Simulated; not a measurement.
**NbMoS3: what a guessed cell relaxes into**

Aim: relax a trial structure of NbMoS3 and see where it ends.

Method: DFT PBE, scalar-relativistic, plane waves, PAW.

1 further run of the same task is left out (it didn't finish). Runs told in other sessions of the task aren't counted.

## 1. The system as given

The structure is orthorhombic, space group Cmmm (No. 65). Conventional cell: a = 6.017 Å, b = 6.666 Å, c = 4.238 Å, α = 90.00°, β = 90.00°, γ = 90.00°. Nb (site symmetry mmm) has 6 S at 2.12 to 2.25 Å in its first shell of neighbours. Mo (site symmetry mmm) has 12 S at 3.01 to 3.33 Å in its first shell of neighbours. S (site symmetry mmm) has 2 Nb at 2.12 Å and 2 Mo at 3.01 Å in its first shell of neighbours. S (site symmetry 2/m) has 2 Nb at 2.25 Å and 4 Mo at 3.09 Å in its first shell of neighbours.

Structure file:

```
Nb Mo S
1.0
     3.00857   -3.33297    0.00000
     3.00857    3.33297    0.00000
     0.00000    0.00000    4.23815
Nb Mo S
1 1 3
Direct
  0.00000 0.00000 0.00000
  0.50000 0.50000 0.50000
  0.00000 0.00000 0.50000
  0.00000 0.50000 0.00000
  0.50000 0.00000 0.00000
```

Recipe of the guess: species swapped into a database cell of NaIO3 (Cmmm, No. 65), with Nb on the Na sites, Mo on the I sites and S on the O sites. The dimensions are guesses.

## 2. Probe: one point on a coarse mesh

The input, input.yaml:

```yaml
crystal:
  lattice:
    - [3.00856554, -3.33296733, 0.0]
    - [3.00856554, 3.33296733, 0.0]
    - [0.0, 0.0, 4.23815339]
  atoms:
    - { symbol: Nb, position: [0.0, 0.0, 0.0] }
    - { symbol: Mo, position: [0.5, 0.5, 0.5], spin: 1.0 }
    - { symbol: S, position: [0.0, 0.0, 0.5] }
    - { symbol: S, position: [0.0, 0.5, 0.0] }
    - { symbol: S, position: [0.5, 0.0, 0.0] }
basis:
  ecutwfc: 420
kpoints:
  mp_grid: { grid: [4, 4, 4] }
hamiltonian:
  xc: pbe
scf:
  occupations: { method: gaussian, width: 0.1 }
  lower_state_search: "off"
output:
  forces: true
  stress: true
  eigenvalues: true
  populations: true
magnetization:
  spin_polarized: true
```

Command:

```sh
dft run input.yaml --threads 1 --pin off --max-ram 2560MiB --backend cpu --events-out ev --progress --plain --runs-dir out
```

The log of the run, cut to the lines that bear on the results:

```text
Warning: RAYON_NUM_THREADS=1 ignored (pool sized by the plan → 1); use --threads N
[...]
Pseudopotentials: kind: paw
Pseudopotential: Nb, paw, valence charge 13, recommended cutoff 420 eV (normal), Nb.paw
Pseudopotential: Mo, paw, valence charge 14, recommended cutoff 420 eV (normal), Mo.paw
Pseudopotential: S, paw, valence charge 6, recommended cutoff 420 eV (normal), S.paw
Functional definition: PBE
[...]
Crystal: 5 atoms, lattice volume = 84.996 Å³
Basis set: ecut = 420 eV, 1667 PW (Γ), exchange–correlation on 64×64×60 points (8 copies of the dense FFT grid, shifted against one another)
Bands: 28, of which v1, the nominal top of the filled ones, is band 23 counted from 1 (22 counted from 0)
Symmetry: 8 space group operations
Space group: Cmmm (ITA 65), of the structure as read, at distance tolerance 4.4e-5 Å
Magnetic group: BNS 65.481 (UNI 579), of the structure as read, at distance tolerance 4.4e-5 Å
k-points: 21 of 64
[...]
Starting moments: Σ|m| = 1 μB on 1 of 5 sites
[...]
SCF iter   1: F=—  HF=-12219.787832 eV  |F-HF|=—  |Δ(HF+E_count)|=         —  Δρ=1.10e-1 (↑1.10e-1 ↓7.61e-2)  dr2=9.65e1  dr2_m=3.80e-1  M=0.133 μB ∫|m|=0.199 μB  β_m=0.30  ethr=3.10e-3  ⟨swp⟩=5.8  Hψ=5115  notcnv=0
[...]
spin=Collinear: Kerker preconditioning applied to the charge; magnetization (m = ρ↑ − ρ↓) channel mixes plain (no charge-response kernel on spin).
[...]
SCF converged after 15 iterations
Magnetization: 4.2230 μB (24.6115 up, 20.3885 down)
Absolute magnetization: 4.3672 μB (∫|ρ↑−ρ↓|, with the PAW one-centre terms)
Spin contamination: 0.1279 ħ² per cell (⟨S²⟩ above its minimum at these occupations)
Per-site moments (μB) at R_I (Å): [(0.13885817354389537, 0.8741191366875), (3.2865456969353875, 1.2410332852500001), (0.022818735108073245, 0.8741191366875), (-0.011531254745567083, 0.926063368898293), (-0.011531254745567088, 0.926063368898293)]
Free energy (F): -12210.493125 eV
[...]
E sigma→0 (E₀):  -12210.482002 eV
Entropy (-TS):   -0.022246 eV (-4.449 meV/atom)
Fermi energy:    13.261385 eV
[...]
--- Forces (eV/Å), atoms counted from 1 ---
  atom   1  Nb     0.00000000     0.00000000     0.00000000
  atom   2  Mo     0.00000000     0.00000000     0.00000000
  atom   3  S      0.00000000     0.00000000     0.00000000
  atom   4  S      0.00000000     0.00000000     0.00000000
  atom   5  S      0.00000000     0.00000000     0.00000000
[...]
--- Stress (GPa, compression-positive) ---
       29.208591       0.000000       0.000000
        0.000000      33.820691       0.000000
        0.000000       0.000000      49.651738
  P = ⅓ Tr σ = 37.5603 GPa (375.603 kbar)
--- Band table (eV; the first three rows and the last of 42) ---
[...]
--- Löwdin populations: 5 sites ---
  site symbol       q [e]    m [muB]
     0     Nb     13.0281     0.2797
     1     Mo     13.3928     3.9334
     2      S      6.0038     0.0162
     3      S      6.1454    -0.0310
     4      S      6.1454    -0.0310
  spilling = 0.006321 (of n_electrons = 45.000000)
```

Wall time 11 s (1 thread of AMD EPYC 7B13 (Zen 3), shared host); peak memory 0.48 GiB.

Site by site:

| atom | moment in the atom's sphere (μB) | Löwdin electrons |
| --- | --- | --- |
| Nb1 | 0.14 | 13.03 |
| Mo2 | 3.29 | 13.39 |
| S3 | 0.02 | 6.00 |
| S4 | -0.01 | 6.15 |
| S5 | -0.01 | 6.15 |

The Löwdin counts miss 0.28 of the 45 electrons, which the atomic orbitals do not span, so they are no charges.

The probe gives pressure 37.6 GPa, largest force 0.00 eV/Å, gap on this mesh none (metal). A guess like this is first relaxed loosely on the coarse mesh.

## 3. Coarse relaxation

Changes to input.yaml since step 2:

```diff
@@ -27 +27,6 @@
   spin_polarized: true
+relax:
+  adjacent_minimum: "off"
+  f_tol: 0.04
+  max_steps: 70
+  cell: { stress_tol: 0.4 }
```

Command:

```sh
dft run input.yaml --threads 1 --pin off --max-ram 2560MiB --backend cpu --events-out ev --progress --plain --runs-dir out
```

The log of the run:

```text
Warning: RAYON_NUM_THREADS=1 ignored (pool sized by the plan → 1); use --threads N
Engine: dft, x86_64-unknown-linux-gnu
[... 5 set-up lines as earlier in the session ...]
  parameter kappa = 0.804
  parameter beta = 0.06672455060314922
  exchange = pbe_x(kappa = kappa, mu = beta*pi^2/3)
  correlation = pbe_c(beta = beta)
Crystal: 5 atoms, lattice volume = 84.996 Å³
Basis set: ecut = 420 eV, 1667 PW (Γ), exchange–correlation on 64×64×60 points (8 copies of the dense FFT grid, shifted against one another)
Bands: 28, of which v1, the nominal top of the filled ones, is band 23 counted from 1 (22 counted from 0)
[... 2 set-up lines as earlier in the session ...]
Magnetic group: BNS 65.481 (UNI 579), of the structure as read, at distance tolerance 4.4e-5 Å
k-points: 21 of 64
Non-local potential: Nb, projectors of the file, l = 0: 3, l = 1: 2, l = 2: 2, l = 3: 1
Non-local potential: Mo, projectors of the file, l = 0: 3, l = 1: 2, l = 2: 2, l = 3: 1
Non-local potential: S, projectors of the file, l = 0: 2, l = 1: 2, l = 2: 2
PAW form: soft (Blöchl's): semilocal exchange-correlation on the pseudo side does not see the compensation charge
PAW one-centre angular grid: Nb, 590 points (default); XC on 64 Gauss nodes
PAW one-centre angular grid: Mo, 590 points (default); XC on 64 Gauss nodes
PAW one-centre angular grid: S, 110 points (default); XC on 64 Gauss nodes
Initial density: superposition of atomic densities (chi_scale 0.1, normalization cell, long waves kept (reshape's long-wave potential 0.00 eV rms))
Starting moments: Σ|m| = 1 μB on 1 of 5 sites
Initial wavefunctions: pseudopotential atomic-orbital guess
Functional: x = pbe(κ = 0.804, μ = 0.2195149727645171), c = pbe(β = 0.06672455060314922)
SCF iter   1: F=—  HF=-12219.787832 eV  |F-HF|=—  |Δ(HF+E_count)|=         —  Δρ=1.10e-1 (↑1.10e-1 ↓7.61e-2)  dr2=9.65e1  dr2_m=3.80e-1  M=0.133 μB ∫|m|=0.199 μB  β_m=0.30  ethr=3.10e-3  ⟨swp⟩=5.8  Hψ=5115  notcnv=0
preconditioner: auto → Kerker (q_TF=auto, 2.454 Å⁻¹)  [metal: Δε(μ)=0.009 eV  Ē_g=8.735 eV  σ=0.100 eV  W_gap=0.05  n_scr=22 (ndim 8)  ℏωp=21.7 eV  f_vac=0.000  D(μ)=3.27/eV (n_scr^D=26)]
spin=Collinear: Kerker preconditioning applied to the charge; magnetization (m = ρ↑ − ρ↓) channel mixes plain (no charge-response kernel on spin).
SCF iter   2: F=—  HF=-12210.320172 eV  |F-HF|=—  |Δ(HF+E_count)|=    9.47e0  Δρ=2.73e-2 (↑2.37e-2 ↓2.73e-2)  dr2=2.18e0  dr2_m=7.46e-2  M=1.335 μB ∫|m|=1.344 μB  β_m=1.00  ethr=3.10e-3  ⟨swp⟩=6.2  Hψ=8989  notcnv=0
automatic band count: the SCF goes on with 33 bands, as 28 were too few: the levels above may hold too much charge
SCF iter   3: F=—  HF=-12210.175362 eV  |F-HF|=—  |Δ(HF+E_count)|=   1.45e-1  Δρ=2.28e-2 (↑2.27e-2 ↓2.28e-2)  dr2=8.57e-1  dr2_m=1.92e-1  M=2.240 μB ∫|m|=2.269 μB  β_m=1.00  ethr=3.10e-3  ⟨swp⟩=2.0  Hψ=1994  notcnv=0  defer=85
SCF iter   4: F=—  HF=-12210.182514 eV  |F-HF|=—  |Δ(HF+E_count)|=   7.15e-3  Δρ=1.52e-2 (↑1.52e-2 ↓1.16e-2)  dr2=1.24e-1  dr2_m=1.13e-1  M=2.864 μB ∫|m|=2.965 μB  β_m=1.00  ethr=1.91e-3  ⟨swp⟩=2.1  Hψ=2115  notcnv=0  defer=115
SCF iter   5: F=—  HF=-12210.299963 eV  |F-HF|=—  |Δ(HF+E_count)|=   1.17e-1  Δρ=9.99e-3 (↑9.99e-3 ↓8.31e-3)  dr2=4.03e-2  dr2_m=5.68e-2  M=3.334 μB ∫|m|=3.494 μB  β_m=1.00  ethr=2.76e-4  ⟨swp⟩=2.4  Hψ=2508  notcnv=0  defer=121
SCF iter   6: F=—  HF=-12210.382343 eV  |F-HF|=—  |Δ(HF+E_count)|=   8.24e-2  Δρ=6.90e-3 (↑6.90e-3 ↓5.18e-3)  dr2=1.54e-2  dr2_m=2.32e-2  M=3.681 μB ∫|m|=3.849 μB  β_m=1.00  ethr=8.95e-5  ⟨swp⟩=2.0  Hψ=2229  notcnv=0  defer=124
SCF iter   7: F=—  HF=-12210.431074 eV  |F-HF|=—  |Δ(HF+E_count)|=   4.87e-2  Δρ=2.74e-3 (↑2.46e-3 ↓2.74e-3)  dr2=2.87e-3  dr2_m=4.70e-3  M=3.869 μB ∫|m|=4.039 μB  β_m=0.30  ethr=3.42e-5  ⟨swp⟩=2.0  Hψ=2292  notcnv=0  defer=124
Mixer restart at iter 7: flushing history
spin-set hold released at iteration 7 (site moments contracting): the magnetisation degrees of freedom join the quasi-Newton model from the next iteration; the mixer history was flushed
SCF iter   8: F=—  HF=-12210.457258 eV  |F-HF|=—  |Δ(HF+E_count)|=   2.62e-2  Δρ=2.78e-3 (↑2.78e-3 ↓2.46e-3)  dr2=1.86e-3  dr2_m=4.92e-3  M=3.926 μB ∫|m|=4.090 μB  β_m=0.65  ethr=6.37e-6  ⟨swp⟩=1.5  Hψ=1363  notcnv=0  defer=124
SCF iter   9: F=—  HF=-12210.491251 eV  |F-HF|=—  |Δ(HF+E_count)|=   3.40e-2  Δρ=1.25e-3 (↑1.01e-3 ↓1.25e-3)  dr2=3.44e-3  dr2_m=6.78e-4  M=4.098 μB ∫|m|=4.255 μB  β_m=0.65  ethr=4.13e-6  ⟨swp⟩=2.0  Hψ=2345  notcnv=0  defer=124
SCF iter  10: F=—  HF=-12210.492095 eV  |F-HF|=—  |Δ(HF+E_count)|=   8.45e-4  Δρ=1.00e-3 (↑1.00e-3 ↓8.43e-4)  dr2=4.86e-4  dr2_m=5.79e-4  M=4.154 μB ∫|m|=4.302 μB  β_m=0.83  ethr=4.13e-6  ⟨swp⟩=2.2  Hψ=1866  notcnv=0  defer=123
SCF iter  11: F=—  HF=-12210.493088 eV  |F-HF|=—  |Δ(HF+E_count)|=   9.93e-4  Δρ=2.66e-4 (↑2.66e-4 ↓1.53e-4)  dr2=1.31e-4  dr2_m=2.10e-5  M=4.205 μB ∫|m|=4.352 μB  β_m=0.80  ethr=1.08e-6  ⟨swp⟩=2.0  Hψ=2293  notcnv=0  defer=119
SCF iter  12: F=—  HF=-12210.493127 eV  |F-HF|=—  |Δ(HF+E_count)|=   3.91e-5  Δρ=6.18e-5 (↑5.97e-5 ↓6.18e-5)  dr2=1.28e-5  dr2_m=1.37e-6  M=4.221 μB ∫|m|=4.366 μB  β_m=0.90  ethr=2.92e-7  ⟨swp⟩=2.1  Hψ=1981  notcnv=0  defer=119
SCF iter  13: F=—  HF=-12210.493125 eV  |F-HF|=—  |Δ(HF+E_count)|=   2.37e-6  Δρ=2.40e-5 (↑2.40e-5 ↓1.99e-5)  dr2=2.63e-6  dr2_m=1.26e-7  M=4.223 μB ∫|m|=4.368 μB  β_m=0.95  ethr=2.84e-8  ⟨swp⟩=2.4  Hψ=2095  notcnv=0  defer=123
iter 14 did not close the SCF: its close was put off for a magnetic moment that had not settled (scf_convergence_deferred on its scf_iter line)
SCF iter  14: F=-12210.493125 eV  HF=-12210.493125 eV  |F-HF|=2.88e-8  |Δ(HF+E_count)|=   2.84e-7  Δρ=6.09e-6 (↑6.09e-6 ↓6.00e-6)  dr2=7.64e-8  dr2_m=1.53e-8  M=4.223 μB ∫|m|=4.368 μB  β_m=0.98  ethr=2.22e-10  ⟨swp⟩=8.8  Hψ=6567  notcnv=0
iter 15 did not close the SCF: its close was put off until two iterations running show no level that it waits for move by more than its bar (scf_convergence_deferred on its scf_iter line)
SCF iter  15: F=-12210.493125 eV  HF=-12210.493125 eV  |F-HF|=4.07e-10  |Δ(HF+E_count)|=   5.75e-8  Δρ=1.89e-6 (↑1.89e-6 ↓1.50e-6)  dr2=7.88e-9  dr2_m=1.14e-9  M=4.223 μB ∫|m|=4.368 μB  β_m=0.99  ethr=1.70e-10  ⟨swp⟩=2.1  Hψ=4276  notcnv=0
SCF iter  16: F=-12210.493125 eV  HF=-12210.493125 eV  |F-HF|=9.46e-11  |Δ(HF+E_count)|=   3.94e-9  Δρ=4.25e-7 (↑4.25e-7 ↓4.00e-7)  dr2=3.87e-10  dr2_m=6.16e-11  M=4.223 μB ∫|m|=4.368 μB  ethr=1.75e-11  ⟨swp⟩=2.2  Hψ=3783  notcnv=0
SCF 1 converged in 16 iterations: F = -12210.493125 eV  dr2 = 3.87e-10
relax step   1: F+E_penalty+E_count = -12210.49312544 eV  Δ(F+E_penalty+E_count) = +0.000e0 eV  max|allowed force component| = 7.889e-31 eV/Å  Δτ_max = 0.0000 Å  P = +37.560 GPa  Ω = 84.996 Å³  (16 SCF iters, dr2 threshold 1.00e-7 eV, accepted)
[... from here on, the SCF cycles and remarks between the steps are left out ...]
relax step   2: F+E_penalty+E_count = -12212.21940273 eV  Δ(F+E_penalty+E_count) = -1.726e0 eV  max|allowed force component| = 1.876e-29 eV/Å  Δτ_max = 0.0000 Å  P = +17.316 GPa  Ω = 94.811 Å³  energy of the carried Pulay correction = -1.575e-3 eV  (11 SCF iters, dr2 threshold 5.00e-7 eV, accepted)
relax step   3: F+E_penalty+E_count = -12212.89742896 eV  Δ(F+E_penalty+E_count) = -6.780e-1 eV  max|allowed force component| = 8.062e-29 eV/Å  Δτ_max = 0.0000 Å  P = +3.696 GPa  Ω = 105.241 Å³  energy of the carried Pulay correction = -3.067e-3 eV  (11 SCF iters, dr2 threshold 5.00e-7 eV, accepted)
relax step   4: F+E_penalty+E_count = -12212.95031571 eV  Δ(F+E_penalty+E_count) = -5.289e-2 eV  max|allowed force component| = 2.025e-29 eV/Å  Δτ_max = 0.0000 Å  P = +0.654 GPa  Ω = 108.514 Å³  energy of the carried Pulay correction = -3.503e-3 eV  (7 SCF iters, dr2 threshold 5.00e-7 eV, accepted)
relax step   5: F+E_penalty+E_count = -12212.95585226 eV  Δ(F+E_penalty+E_count) = -5.537e-3 eV  max|allowed force component| = 1.090e-28 eV/Å  Δτ_max = 0.0000 Å  P = -0.081 GPa  Ω = 109.388 Å³  energy of the carried Pulay correction = -3.618e-3 eV  (7 SCF iters, dr2 threshold 5.00e-7 eV, accepted)
relax step   6: F+E_penalty+E_count = -12212.95765571 eV  Δ(F+E_penalty+E_count) = -1.803e-3 eV  max|allowed force component| = 2.209e-30 eV/Å  Δτ_max = 0.0000 Å  P = +0.054 GPa  Ω = 109.264 Å³  energy of the carried Pulay correction = -3.602e-3 eV  (6 SCF iters, dr2 threshold 5.00e-7 eV, accepted)
relax step   7: F+E_penalty+E_count = -12212.96703551 eV  Δ(F+E_penalty+E_count) = -9.380e-3 eV  max|allowed force component| = 2.524e-30 eV/Å  Δτ_max = 0.0000 Å  P = +0.183 GPa  Ω = 109.264 Å³  stress off target by 2.89e-1 GPa  SCF on the basis re-selected at this cell (its energy is not comparable with the rows above)  (6 SCF iters)
basis re-selected at this cell: Δ(F+E_penalty+E_count) = -9.380e-3 eV, ΔP = +0.128 GPa vs the last step (what re-selecting the basis moved, of the pressure what is left beyond the Pulay correction that the steps carried, after the strain that the cell walked since its last selection, with what the two solves' SCF thresholds leave and, on support functions, any second-order correction that the steps lacked; it is no measure of the basis error at this ecutwfc). The dense FFT grid was sized anew with the basis: this SCF ran on 36×36×32 points, the steps before it on 32×32×30, so part of this shift can come from that change (see relax.cell in the input reference). This SCF's stress stands 2.89e-1 GPa from its target on what of the cell is left free (relax.cell.stress_tol is 4.00e-1 GPa) and its largest allowed force component is 2.52e-30 eV/Å (relax.f_tol is 4.00e-2 eV/Å): within both
SCF converged after 6 iterations
Magnetization: 4.6250 μB (24.8125 up, 20.1875 down)
Absolute magnetization: 4.9012 μB (∫|ρ↑−ρ↓|, with the PAW one-centre terms)
Spin contamination: 0.1044 ħ² per cell (⟨S²⟩ above its minimum at these occupations)
Per-site moments (μB) at R_I (Å): [(0.20802139359714253, 0.9856256460432896), (3.8317522173865965, 1.342323764937585), (-0.025229621628297293, 0.9856256460432896), (-0.03498473506212665, 0.9876641862470977), (-0.03498473506212684, 0.987664186247098)]
Free energy (F): -12212.967036 eV
Harris-Foulkes:  -12212.967036 eV  (|F-HF|=2.13e-10)
Internal energy: -12212.950785 eV  (E = F + TS)
E sigma→0 (E₀):  -12212.958910 eV
Entropy (-TS):   -0.016251 eV (-3.250 meV/atom)
Fermi energy:    9.151291 eV
--- Per-component energies (eV) ---
  E_band       = -366.468126
  E_kinetic    = 1154.976526
  E_local      = -2767.414278  (includes V_loc(G=0)·N_el)
  E_nonlocal   = 352.888700
  E_hartree    = 930.580060
  E_xc         = -646.930114
  E_vxc        = -699.466158  (∫ρ·V_xc dr)
  E_paw        = -8077.592625  (= ΣΔE_a)
  E_vpaw       = -268.612793  (= ΣTr[D̂ρ^β])
  E_aug_tail   = 0.000057  (compensation charges beyond the density's cutoff)
  E_ewald      = -3159.459110
  E_smearing   = -0.016251  (= −TS)
  E_closure    = 0.000000  (closes the sum)
  Σ components = -12212.967036   (vs F -12212.967036, Δ=0.00e0)
--- Forces (eV/Å), atoms counted from 1 ---
  atom   1  Nb     0.00000000     0.00000000     0.00000000
  atom   2  Mo     0.00000000     0.00000000     0.00000000
  atom   3  S      0.00000000     0.00000000     0.00000000
  atom   4  S      0.00000000    -0.00000000     0.00000000
  atom   5  S      0.00000000     0.00000000     0.00000000
  max |Σ_I F_I| component: 3.16e-30 eV/Å
--- Stress (GPa, compression-positive) ---
        0.134458       0.000000       0.000000
        0.000000       0.124460       0.000000
        0.000000       0.000000       0.288636
  P = ⅓ Tr σ = 0.1825 GPa (1.825 kbar)
--- Band table (eV; the first three rows and the last of 42) ---
  k-point 0 ↑: bands = ["-52.5130", "-47.0020", "-26.7659", "-26.7447", "-26.7254", "-23.1313", "-23.1277", "-23.1257", "-4.8317", "-3.5099", "-3.4644", "4.7324", "4.8252", "4.8830", "7.0192", "7.2774", "7.3103", "7.3619", "7.4177", "7.5465", "7.7672", "7.7951", "7.8617", "7.9709", "8.2771", "8.4557", "8.5019", "8.7840", "9.1958", "10.3920", "10.4057", "15.2209", "15.9418"]
[... 3 lines left out ...]
--- Relaxed structure (6 steps of the walk, 6 accepted, 1 SCFs on fresh bases) ---
  F+E_penalty+E_count = -12212.96703551 eV   max|allowed force component| = 2.524e-30 eV/Å   (the final SCF, on the basis selected at the relaxed cell)
  cell:  # Å, volume = 109.2638 Å³
    - [3.2541182180305093, -3.5131355466895977, 0.0]
    - [3.2541182180305093, 3.5131355466895977, 0.0]
    - [0.0, 0.0, 4.77879101111898]
  atoms:
    - { symbol: Nb, position: [-1.229308738987614e-35, 1.154291288858248e-35, 0.0] }
    - { symbol: Mo, position: [0.5, 0.5, 0.49999999999999994] }
    - { symbol: S, position: [-1.2418116473425083e-35, 1.1417883805033537e-35, 0.49999999999999994] }
    - { symbol: S, position: [2.7755575615628914e-17, 0.5, 0.0] }
    - { symbol: S, position: [0.5, 2.7755575615628914e-17, 0.0] }
--- Löwdin populations: 5 sites ---
  site symbol       q [e]    m [muB]
     0     Nb     12.6561     0.3448
     1     Mo     13.2742     4.4164
     2      S      6.2900    -0.0489
     3      S      6.2879    -0.0629
     4      S      6.2879    -0.0629
  spilling = 0.004533 (of n_electrons = 45.000000)
```

Run time: 50 s. Hardware: 1 thread of AMD EPYC 7B13 (Zen 3), shared host; peak memory 0.54 GiB.

Step by step:

```
step  energy from step 1 (eV/cell)  largest force component (eV/Å)  pressure (GPa)  volume (Å³)
   1                        0.0000                          0.0000           37.56        85.00
   2                       -1.7263                          0.0000           17.32        94.81
   3                       -2.4043                          0.0000            3.70       105.24
   4                       -2.4572                          0.0000            0.65       108.51
   5                       -2.4627                          0.0000           -0.08       109.39
   6                       -2.4645                          0.0000            0.05       109.26
   7                       -2.4739                          0.0000            0.18       109.26
```

Step 1 is the start. Step 7 repeats the geometry before it on a plane-wave basis chosen anew for that cell, so its energy need not be comparable with the rows above.

Lengths and angles in the start's conventional setting:

|  | before | after | change |
| --- | --- | --- | --- |
| a (Å) | 6.017 | 6.508 | +8.2 % |
| b (Å) | 6.666 | 7.026 | +5.4 % |
| c (Å) | 4.238 | 4.779 | +12.8 % |
| volume (Å³/atom) | 17.00 | 21.85 | +28.6 % |
| shortest distance (Å) | 2.119 | 2.389 | +12.8 % |
| space group (0.01 Å) | Cmmm | Cmmm | same |

The run keeps the 8 symmetry operations of the start, so it could not have lowered the symmetry.

Per atom:

| atom | moment in the atom's sphere (μB) | Löwdin electrons |
| --- | --- | --- |
| Nb1 | 0.21 | 12.66 |
| Mo2 | 3.83 | 13.27 |
| S3 | -0.03 | 6.29 |
| S4 | -0.03 | 6.29 |
| S5 | -0.03 | 6.29 |

The Löwdin counts miss 0.20 of the 45 electrons, which the atomic orbitals do not span, so they are no charges.

[end of part 1 of 2]
